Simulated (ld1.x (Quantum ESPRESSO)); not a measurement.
**An RRKJ potential for europium, from input to tests**

Task: generate the file, and judge it by its errors in other configurations, its logarithmic derivatives, its ghosts and its cutoff.

Program: ld1.x (Quantum ESPRESSO) 7.5. Reference atom: LDA (PZ), non-relativistic, spherical and spin-unpolarised. All values are calculated.

## 1. Settings

The settings as typed:

```json
{
 "element": "europium (Eu, Z = 63)",
 "type": "norm-conserving RRKJ (Kleinman–Bylander form)",
 "frozen core": "[Kr]",
 "valence charge": "27",
 "reference configuration": "4d10 4f7 5s2 5p6 5d0 6s2 6p0",
 "partial waves": "5s (bound): rc 2.15 bohr; 5p (bound): rc 2.40 bohr; 4d (bound): rc 0.70 bohr; 4f (bound): rc 1.20 bohr",
 "occupied shells without a wave": "6s",
 "local potential": "all-electron potential smoothed inside 1.70 bohr (lloc = -1)",
 "core correction": "not asked for"
}
```

## 2. Generation

Eu.in reads:

```
 &input
   title='Eu', zed=63., rel=0, dft='PZ', iswitch=3,
   config='[Xe] 4f7 5d0 6s2 6p0',
   nld=4, rlderiv=2.60, eminld=-12.0, emaxld=5.0, deld=0.04
 /
 &inputp
   pseudotype=2, tm=.false., lloc=-1, rcloc=1.70,
   nlcc=.false.,
   file_pseudopw='Eu.UPF', file_wfcaegen='ae.wfc', file_wfcncgen='nc.wfc', file_beta='beta', file_chi='chi'
 /
4
5S  1  0   2.00   0.00  2.15  2.15  0.0
5P  2  1   6.00   0.00  2.40  2.40  0.0
4D  3  2  10.00   0.00  0.70  0.70  0.0
4F  4  3   7.00   0.00  1.20  1.20  0.0
 &test
   configts(1)='4d10 4f7 5s2 5p6 5d0 6s2 6p0'
 /
```

Run with:

```console
$ ld1.x < Eu.in > Eu.out
```

The output, Eu.out (without the banner and most projector matrices):

```text
     Program LD1 v.7.5
     --------------------------- All-electron run ----------------------------

     Eu

     atomic number is 63.00
     dft =PZ   lsd =0 sic =0 latt =0  beta=0.20 tr2=1.0E-14
     Exchange-correlation= PZ
                           (   1   1   0   0   0   0   0)
     mesh =1261 r(mesh) = 100.16965 a.u. xmin = -7.00 dx = 0.01250
     1 Ry =  13.60569312 eV

     n l     nl                  e(Ry)          e(Ha)          e(eV)
     1 0     1S 1( 2.00)     -3344.6204     -1672.3102    -45505.8782
     2 0     2S 1( 2.00)      -530.4000      -265.2000     -7216.4598
     2 1     2P 1( 6.00)      -504.3544      -252.1772     -6862.0917
     3 0     3S 1( 2.00)      -116.1365       -58.0683     -1580.1176
     3 1     3P 1( 6.00)      -104.5643       -52.2821     -1422.6693
     4 0     4S 1( 2.00)       -22.5350       -11.2675      -306.6050
     4 1     4P 1( 6.00)       -18.0504        -9.0252      -245.5888
     3 2     3D 1(10.00)       -82.9314       -41.4657     -1128.3394
     5 0     5S 1( 2.00)        -2.8872        -1.4436       -39.2826
     5 1     5P 1( 6.00)        -1.7064        -0.8532       -23.2168
     4 2     4D 1(10.00)       -10.0643        -5.0322      -136.9318
     4 3     4F 1( 7.00)        -0.4648        -0.2324        -6.3245
     5 2     5D 1( 0.00)        -0.1736        -0.0868        -2.3624
     6 0     6S 1( 2.00)        -0.2593        -0.1296        -3.5276
     6 1     6P 1( 0.00)        -0.1020        -0.0510        -1.3874

     final scf error:  4.6E-15 reached in  26 iterations

     Etot =  -20839.372872 Ry,  -10419.686436 Ha, -283534.112172 eV

     Ekin =   20830.372504 Ry,   10415.186252 Ha,  283411.655926 eV
     Encl =  -49465.350584 Ry,  -24732.675292 Ha, -673010.380268 eV
     Eh   =    8248.345162 Ry,    4124.172581 Ha,  112224.453040 eV
     Exc  =    -452.739953 Ry,    -226.369977 Ha,   -6159.840870 eV

     normalization and overlap integrals

     s(1S/1S) =  1.000000  <r> =   0.0241  <r2> =    0.0008  r(max) =   0.0161
     s(2S/2S) =  1.000000  <r> =   0.1027  <r2> =    0.0124  r(max) =   0.0880
     s(2P/2P) =  1.000000  <r> =   0.0871  <r2> =    0.0092  r(max) =   0.0685
     s(3S/3S) =  1.000000  <r> =   0.2658  <r2> =    0.0805  r(max) =   0.2452
     s(3P/3P) =  1.000000  <r> =   0.2554  <r2> =    0.0754  r(max) =   0.2304
     s(4S/4S) =  1.000000  <r> =   0.6010  <r2> =    0.4074  r(max) =   0.5595
     s(4P/4P) =  1.000000  <r> =   0.6158  <r2> =    0.4312  r(max) =   0.5666
     s(3D/3D) =  1.000000  <r> =   0.2270  <r2> =    0.0605  r(max) =   0.1839
     s(5S/5S) =  1.000000  <r> =   1.4741  <r2> =    2.4481  r(max) =   1.3091
     s(5P/5P) =  1.000000  <r> =   1.6749  <r2> =    3.1958  r(max) =   1.4468
     s(4D/4D) =  1.000000  <r> =   0.6548  <r2> =    0.4975  r(max) =   0.5737
     s(4F/4F) =  1.000000  <r> =   0.9120  <r2> =    1.1215  r(max) =   0.5809
     s(5D/5D) =  1.000000  <r> =   3.0760  <r2> =   11.7811  r(max) =   2.1051
     s(6S/6S) =  1.000000  <r> =   4.4580  <r2> =   22.5579  r(max) =   3.7881
     s(6P/6P) =  1.000000  <r> =   5.9148  <r2> =   40.0494  r(max) =   4.9252

     ------------------------ End of All-electron run ------------------------

     --------------------- Generating NC pseudopotential ---------------------

      Generating local potential from pseudized AE potential:
      Matching radius rcloc =   1.7000

      Local pseudo, rcloc= 1.702 Estimated cut-off energy=     8.59 Ry

      Wfc   5S  rcut= 2.132  Estimated cut-off energy=       29.29 Ry
      This function has    0 nodes for 0 < r <    2.132

      Wfc   5P  rcut= 2.415  Estimated cut-off energy=       31.32 Ry
      This function has    0 nodes for 0 < r <    2.415

      Wfc   4D  rcut= 0.692  Estimated cut-off energy=      486.69 Ry
      This function has    0 nodes for 0 < r <    0.692

      Wfc   4F  rcut= 1.199  Estimated cut-off energy=      206.00 Ry
      This function has    0 nodes for 0 < r <    1.199

     ------------------- End of pseudopotential generation -------------------

     [... the all-electron block is printed once more ...]


     Computing logarithmic derivative in   2.58735
     Message from routine compute phi:
     negative determinant

      ld=  -0.158605 f2ae  0.070379 faenor  0.566147
     Computing logarithmic derivative in   2.58735
     Computing the partial wave expansion
     R is outside the sphere for l=    0 j= 0.00
     R is outside the sphere for l=    1 j= 0.00
     R is outside the sphere for l=    2 j= 0.00
     R is outside the sphere for l=    3 j= 0.00

     ---------------------- Testing the pseudopotential ----------------------

     Eu

     atomic number is 63.00   valence charge is 27.00
     dft =PZ   lsd =0 sic =0 latt =0  beta=0.20 tr2=1.0E-14
     mesh =1261 r(mesh) = 100.16965 xmin = -7.00 dx = 0.01250

     n l     nl             e AE (Ry)        e PS (Ry)    De AE-PS (Ry)
     3 2     4D   1(10.00)      -10.06430      -10.06430       -0.00000
     4 3     4F   1( 7.00)       -0.46484       -0.46484       -0.00000
     1 0     5S   1( 2.00)       -2.88722       -2.88722       -0.00000
     2 1     5P   1( 6.00)       -1.70640       -1.70640       -0.00000
     4 2     5D   1( 0.00)       -0.17363       -0.10862       -0.06501  !
     2 0     6S   1( 2.00)       -0.25927       -0.29547        0.03620  !
     3 1     6P   1( 0.00)       -0.10197       -0.10413        0.00217

     eps = 5.8E-15  iter =  5

     Etot =  -20839.372872 Ry,  -10419.686436 Ha, -283534.112172 eV
     Etotps =  -699.152951 Ry,    -349.576475 Ha,   -9512.460495 eV

     Ekin =     459.935602 Ry,     229.967801 Ha,    6257.742651 eV
     Encl =   -1388.358401 Ry,    -694.179201 Ha,  -18889.578354 eV
     Ehrt =     594.626017 Ry,     297.313009 Ha,    8090.299113 eV
     Ecxc =     -50.418439 Ry,     -25.209220 Ha,    -685.977812 eV
     Epseu=    -314.937729 Ry,    -157.468864 Ha,   -4284.946093 eV

     ---------------------- End of pseudopotential test ----------------------
```

It took 2 s on 1 thread, shared host. (Generation and the later configuration tests together.)

All-electron and pseudo partial waves u(r) = r·R(r), from the program's wave files:

| r (bohr) | 4d AE | 4d PS |
| --- | --- | --- |
| 0.120 | -0.7389 | 0.0523 |
| 0.240 | -0.2987 | 0.3611 |
| 0.360 | 0.7068 | 0.9007 |
| 0.480 | 1.2693 | 1.3173 |
| 0.600 | 1.3691 | 1.3778 |
| 0.720 | 1.2235 | 1.2235 |
| 0.840 | 0.9953 | 0.9953 |
| 0.960 | 0.7671 | 0.7671 |
| 1.080 | 0.5718 | 0.5718 |
| 1.200 | 0.4168 | 0.4168 |
| 1.320 | 0.2993 | 0.2993 |
| 1.440 | 0.2125 | 0.2125 |
| 1.560 | 0.1497 | 0.1497 |
| 1.680 | 0.1048 | 0.1048 |
| 1.800 | 0.0731 | 0.0731 |
| 1.920 | 0.0508 | 0.0508 |
| 2.040 | 0.0352 | 0.0352 |
| 2.160 | 0.0243 | 0.0243 |
| 2.280 | 0.0168 | 0.0168 |
| 2.400 | 0.0116 | 0.0116 |
| 2.520 | 0.0080 | 0.0080 |
| 2.640 | 0.0055 | 0.0055 |
| 2.760 | 0.0038 | 0.0038 |
| 2.880 | 0.0026 | 0.0026 |
| 3.000 | 0.0018 | 0.0018 |
| 3.120 | 0.0012 | 0.0012 |

(Part 1 of 2 ends here.)
